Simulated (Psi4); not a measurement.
# BCl2F (SMILES FB(Cl)Cl) at MP2/6-311++G(3df,3pd) (density fitting, density fitting for correlation, sweep point 9)

What is the vertical ionisation energy of BCl2F at MP2/6-311++G(3df,3pd) (density fitting, density fitting for correlation, sweep point 9)? Input form: a Python script.

The calculation is run with Psi4 1.11.

## 1. The molecule

BCl2F: 4 atoms, total charge 0, spin state singlet. SMILES: `FB(Cl)Cl`. Geometry: relaxed at GFN2-xTB.

Bond lengths: B1–Cl2 1.712 Å, B1–Cl3 1.712 Å, B1–F4 1.323 Å. Angles: Cl2–B1–Cl3 123.6°, Cl2–B1–F4 118.2°, Cl3–B1–F4 118.2°.

## 2. A single-point energy at MP2/6-311++G(3df,3pd) (density fitting, density fitting for correlation, sweep point 9)

The input, run.py:

```python
import psi4

psi4.set_memory('1600 MB')
psi4.set_num_threads(1)
psi4.set_output_file('run.log', False)

molecule = psi4.geometry("""
0 1
B     -0.037880    -0.063210    -0.000480
Cl     1.671570    -0.146640     0.013750
Cl    -0.914230     1.407130    -0.016990
F     -0.719460    -1.197280     0.003720
symmetry c1
""")

psi4.set_options({
    'basis': '6-311++G(3df,3pd)',
    'puream': True,
    'scf_type': 'df',
    'num_frozen_docc': 12,
})

energy_value = psi4.energy("mp2", molecule=molecule)
print('E =', round(energy_value, 9))
```

Command:

```console
python run.py
```

run.log, cut to the lines that bear on the results:

```text
[...]
  Running in c1 symmetry.
[...]
  Nuclear repulsion =  183.247378343285163
[...]
  Multiplicity = 1
[...]
  Nalpha       = 24
  Nbeta        = 24
[...]
    Number of basis functions: 172
[...]
   @DF-RHF iter   1: -1043.29425210908767   -4.17235e-01   2.07469e-03 DIIS/ADIIS
[...]
   @DF-RHF iter  11: -1043.34110764146294   -1.90994e-11   5.77117e-09 DIIS
[...]
    Orbital Energies [Eh]
    ---------------------
    Doubly Occupied:
       1A   -104.859749     2A   -104.859715     3A    -26.334288
       4A    -10.588782     5A    -10.588741     6A     -8.056401
       7A     -8.056361     8A     -8.054905     9A     -8.054866
      10A     -8.054635    11A     -8.054596    12A     -7.769904
      13A     -1.649459    14A     -1.167435    15A     -1.129248
      16A     -0.811483    17A     -0.730487    18A     -0.711026
      19A     -0.668502    20A     -0.570504    21A     -0.529976
      22A     -0.515109    23A     -0.488695    24A     -0.475102
[...]
  @DF-RHF Final Energy: -1043.34110764146294
   => Energetics <=
    Nuclear Repulsion Energy =            183.2473783432851633
    One-Electron Energy =               -1807.6170409296555590
    Two-Electron Energy =                 581.0285549449073415
    Total Energy =                      -1043.3411076414631680
[...]
 Multipole Moments:
 ------------------------------------------------------------------------------------
     Multipole            Electronic (a.u.)      Nuclear  (a.u.)        Total (a.u.)
 ------------------------------------------------------------------------------------
 L = 1.  Multiply by 2.5417464519 to convert [e a0] to [Debye]
 Dipole X            :         -0.3751353            0.4839588            0.1088235
 Dipole Y            :         -0.6254655            0.8055345            0.1800690
 Dipole Z            :          0.0004193           -0.0018725           -0.0014532
 Magnitude           :                                                    0.2104032
[...]
```

On the terminal:

```text
E = -1044.058131606
```

Wall time 2.9 s (1 thread of AMD EPYC 9R45 (Zen 5), shared host); peak memory 0.33 GiB.

## 3. The doublet cation

The input, run.py:

```python
import psi4

psi4.set_memory('1600 MB')
psi4.set_num_threads(1)
psi4.core.set_output_file('output.dat', False)

m = psi4.geometry("""
1 2
B     -0.037880    -0.063210    -0.000480
Cl     1.671570    -0.146640     0.013750
Cl    -0.914230     1.407130    -0.016990
F     -0.719460    -1.197280     0.003720
symmetry c1
""")

psi4.set_options({
    'basis': '6-311++G(3df,3pd)',
    'reference': 'uhf',
    'puream': True,
    'scf_type': 'df',
    'num_frozen_docc': 12,
    'maxiter': 150,
})

e, wfn = psi4.energy('mp2', molecule=m, return_wfn=True)
print('E =', round(e, 9))
```

Command:

```console
python run.py
```

output.dat, cut to the lines that bear on the results:

```text
[...]
  Running in c1 symmetry.
[...]
  Nuclear repulsion =  183.247378343285163
[...]
  Multiplicity = 2
[...]
  Nalpha       = 24
  Nbeta        = 23
[...]
    Number of basis functions: 172
[...]
   @DF-UHF iter   1: -1042.83068512371574    4.63321e-02   2.20627e-03 ADIIS/DIIS
[...]
   @DF-UHF iter  22: -1042.90466521461349   -3.31511e-10   6.26206e-09 DIIS
[...]
   @S^2 Observed:                7.888680548E-01
[...]
    Orbital Energies [Eh]
    ---------------------
    Alpha Occupied:
       1A   -105.178916     2A   -105.178742     3A    -26.549122
       4A    -10.903540     5A    -10.903362     6A     -8.381907
       7A     -8.381718     8A     -8.367395     9A     -8.367220
      10A     -8.366303    11A     -8.366129    12A     -8.020480
      13A     -1.859851    14A     -1.470854    15A     -1.436610
      16A     -1.030773    17A     -0.957678    18A     -0.948409
      19A     -0.920685    20A     -0.835084    21A     -0.822068
      22A     -0.802265    23A     -0.801382    24A     -0.771743
    Alpha Virtual:
      25A     -0.127934    26A     -0.106435    27A     -0.065163
[...]
  @DF-UHF Final Energy: -1042.90466521461349
   => Energetics <=
    Nuclear Repulsion Energy =            183.2473783432851633
    One-Electron Energy =               -1794.3413866979544764
    Two-Electron Energy =                 568.1893431400559393
    Total Energy =                      -1042.9046652146134875
  UHF NO Occupations:
  HONO-2 :   22  A 1.9982495
  HONO-1 :   23  A 1.9843512
[...]
 Multipole Moments:
 ------------------------------------------------------------------------------------
     Multipole            Electronic (a.u.)      Nuclear  (a.u.)        Total (a.u.)
 ------------------------------------------------------------------------------------
 L = 1.  Multiply by 2.5417464519 to convert [e a0] to [Debye]
 Dipole X            :         -0.0718160            0.4839588            0.4121428
 Dipole Y            :         -0.1227676            0.8055345            0.6827669
 Dipole Z            :         -0.0012174           -0.0018725           -0.0030899
 Magnitude           :                                                    0.7975223
[...]
```

The script printed:

```text
E = -1043.603958932
```

Wall time 5.1 s (1 thread of AMD EPYC 9R45 (Zen 5), shared host); peak memory 0.33 GiB.

## 4. What came out

At MP2/6-311++G(3df,3pd) (density fitting, density fitting for correlation, sweep point 9), 12 core orbitals frozen:

| quantity | value |
| --- | --- |
| singlet BCl2F: total energy | -1044.05813 Eh |
| singlet BCl2F: HOMO energy (Hartree–Fock orbitals) | -12.93 eV |
| singlet BCl2F: LUMO energy (Hartree–Fock orbitals) | 1.24 eV |
| singlet BCl2F: HOMO–LUMO gap (Hartree–Fock orbitals) | 14.17 eV |
| singlet BCl2F: correlation energy (12 core orbitals frozen) | -717.0 mEh |
| doublet cation: total energy | -1043.60396 Eh |
| doublet cation: HOMO energy (Hartree–Fock orbitals) (highest over α and β) | -17.95 eV |
| doublet cation: LUMO energy (Hartree–Fock orbitals) (lowest over α and β) | -10.84 eV |
| doublet cation: correlation energy (12 core orbitals frozen) | -699.3 mEh |
| doublet cation: ⟨S²⟩ of the reference determinant | 0.789 |
| vertical ionisation energy (to the doublet cation) | 12.359 eV |

In words: Removing an electron at fixed nuclei costs 12.36 eV (285 kcal/mol).
